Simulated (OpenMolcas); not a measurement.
**Si: a chain of runs**

Aim: a series of 9 runs (ROHF/cc-pVDZ, CASSCF(4,4)/cc-pVDZ, CASPT2(4,4)/cc-pVDZ, CASPT2[IPEA 0](4,4)/cc-pVDZ, SC-NEVPT2(4,4)/cc-pVDZ, PC-NEVPT2(4,4)/cc-pVDZ, MC-PDFT[tPBE](4,4)/cc-pVDZ, MC-PDFT[ftPBE](4,4)/cc-pVDZ, and more) of Si. 

The calculation is run with OpenMolcas 26.06.

70 further runs of the same task are left out: 70 set aside as unsound or not needed.

## Step 1: The energy at ROHF/cc-pVDZ (run 1)

Contents of mol.xyz:

```xyz
1

Si     0.000000     0.000000     0.000000
```

Contents of step1.inp:

```
&GATEWAY
 BasLib = $CurrDir
 Coord = mol.xyz
 Basis = cc-pVDZ
 Group = NoSym

&SEWARD

&SCF
 UHF
 Spin = 3
 PrOrbitals = 1 1

&RASSCF
 FileOrb = $Project.UnaOrb
 Spin = 3
 Nactel = 2 0 0
 Inactive = 6
 Ras2 = 2
 OutOrbitals = Canonical
 OrbListing = Nothing
```

The basis set cc-pVDZ is read from a file made from the Basis Set Exchange's data (not shown).

The run is started by

```
export MOLCAS_MEM=1860
pymolcas step1.inp > step1.log
```

Standard output:

```text
--- Start Module: gateway ---
[...]
--- Stop Module: gateway /rc=_RC_ALL_IS_WELL_ ---
[...]
      Basis functions           18
[...]
--- Start Module: scf ---
[...]
       Convergence after  19 Iterations
[...]
::    Total SCF energy                               -288.8500765667
[...]
      Total spin, S                                     1.0036455506
[...]
--- Stop Module: scf /rc=_RC_ALL_IS_WELL_ ---
--- Start Module: rasscf ---
[...]
      Number of active orbitals                  2
[...]
      Spin quantum number                      1.0
[...]
      Active orbitals                            2
[...]
      Number of CSFs                             1
[...]
      Number of root(s) required                 1
[...]
      Convergence after  7 iterations
[...]
      printout of CI-coefficients larger than  0.05 for root  1
      energy=    -288.846437
      conf/sym  11     Coeff  Weight
             1  uu   1.00000 1.00000
      Natural orbitals and occupation numbers for root  1
      sym 1:   1.000000   1.000000
      ************************************************************************************************************************
      *                                                    Final results                                                     *
[...]
::    RASSCF root number  1 Total energy:   -288.84643692
[...]
      Total electronic charge=   14.000000
      Total            charge=   -0.000000
[...]
      Dipole Moment (debye):
      Origin of the operator (angstrom)=    0.0000    0.0000    0.0000
                   X= -3.1328E-13               Y=  6.8560E-14               Z=  1.2440E-13           Total=  3.4398E-13
      Quadrupole Moment (debye*angstrom):
[...]
--- Stop Module: rasscf /rc=_RC_ALL_IS_WELL_ ---
[...]
```

Wall time 3.3 s (1 thread of Intel Xeon Platinum 8259CL at 2.50GHz (Skylake/Cascade Lake), shared host); peak memory 0.37 GiB.

## Step 2: The Si atom: a single-point energy at CASSCF(4,4)/cc-pVDZ (run 2)

mol.xyz is that of step 1.

Contents of step2.input:

```
&gateway
  baslib = $CurrDir
  coord = mol.xyz
  basis = cc-pVDZ
  group = NoSym

&seward

&rasscf
  fileorb = $CurrDir/step1.RasOrb
  spin = 3
  nactel = 4 0 0
  inactive = 5
  ras2 = 4
  orblisting = Nothing
```

The basis set cc-pVDZ is read from a file made from the Basis Set Exchange's data (not shown).

Run the same way, it converges to -288.85968 Eh (log not shown).

Runs 3 to 6 aren't shown in full; the table further down has their settings and results.

## Step 3: The Si atom: a single-point energy at MC-PDFT[tPBE](4,4)/cc-pVDZ (run 7)

mol.xyz is that of step 2.

Contents of step7.input:

```
&GATEWAY
BasLib=$CurrDir
Coord=mol.xyz
Basis=cc-pVDZ
Group=NoSym
&SEWARD
&RASSCF
FileOrb=$CurrDir/step2.RasOrb
Spin=3
Nactel=4 0 0
Inactive=5
Ras2=4
OrbListing=Nothing
&MCPDFT
KSDFT=T:PBE
```

The basis set cc-pVDZ is read from a file made from the Basis Set Exchange's data (not shown).

Run the same way, it converges to -289.21345 Eh (log not shown).

Run 8 isn't shown in full; the table further down has it.

## Step 4: The Si atom: a single-point energy at MRCI(4,4)/cc-pVDZ (run 9)

mol.xyz is that of step 3.

Contents of step9.input:

```
&GATEWAY
 BasLib=$CurrDir
 Coord=mol.xyz
 Basis=cc-pVDZ
 Group=NoSym

&SEWARD

&RASSCF
 FileOrb=$CurrDir/step2.RasOrb
 Spin=3
 Nactel=4 0 0
 Inactive=5
 Ras2=4
 OrbListing=Nothing

&MOTRA
 LumOrb
 Frozen=5

&GUGA
 Electrons=4
 Spin=3
 Inactive=0
 Active=4
 CIAll=1

&MRCI
 SDCI
```

The basis set cc-pVDZ is read from a file made from the Basis Set Exchange's data (not shown).

Run the same way, it converges to -288.91462 Eh (log not shown).

## Step 5: Overview of the runs

```csv
run,level,active rule,inactive,energy (Eh),dipole moment (D) of the reference,wall time
1,ROHF/cc-pVDZ,–,–,-288.846437,0.00,3.3 s
2,"CASSCF(4,4)/cc-pVDZ",full valence,5,-288.859676,0.00,2.7 s
3,"CASPT2(4,4)/cc-pVDZ",full valence,5,-288.897904,0.00,2.5 s
4,"CASPT2[IPEA 0](4,4)/cc-pVDZ",full valence,5,-288.905684,0.00,2.2 s
5,"SC-NEVPT2(4,4)/cc-pVDZ",full valence,5,-288.900983,0.00,2.2 s
6,"PC-NEVPT2(4,4)/cc-pVDZ",full valence,5,-288.901135,0.00,2.2 s
7,"MC-PDFT[tPBE](4,4)/cc-pVDZ",full valence,5,-289.213454,0.00,2.4 s
8,"MC-PDFT[ftPBE](4,4)/cc-pVDZ",full valence,5,-289.278672,0.00,2.4 s
9,"MRCI(4,4)/cc-pVDZ",full valence,5,-288.914623,0.00,2.4 s
```

## Step 6: Results

| quantity | value |
| --- | --- |
| Si atom, run 9: total energy | -288.91462 Eh |
| Si atom, run 9: dipole moment (CASSCF density) | 0.00 D |

**Reading.** Below the ROHF energy at the same shape and in the same basis (cc-pVDZ): CASSCF(4,4) -13.2 mEh; CASPT2(4,4) -51.5 mEh; CASPT2[IPEA 0](4,4) -59.2 mEh; SC-NEVPT2(4,4) -54.5 mEh; PC-NEVPT2(4,4) -54.7 mEh; MRCI(4,4) -68.2 mEh. Active-space methods hold only the correlation inside their space unless a perturbation or CI step follows. All runs together took 22 s, the longest 3.3 s.
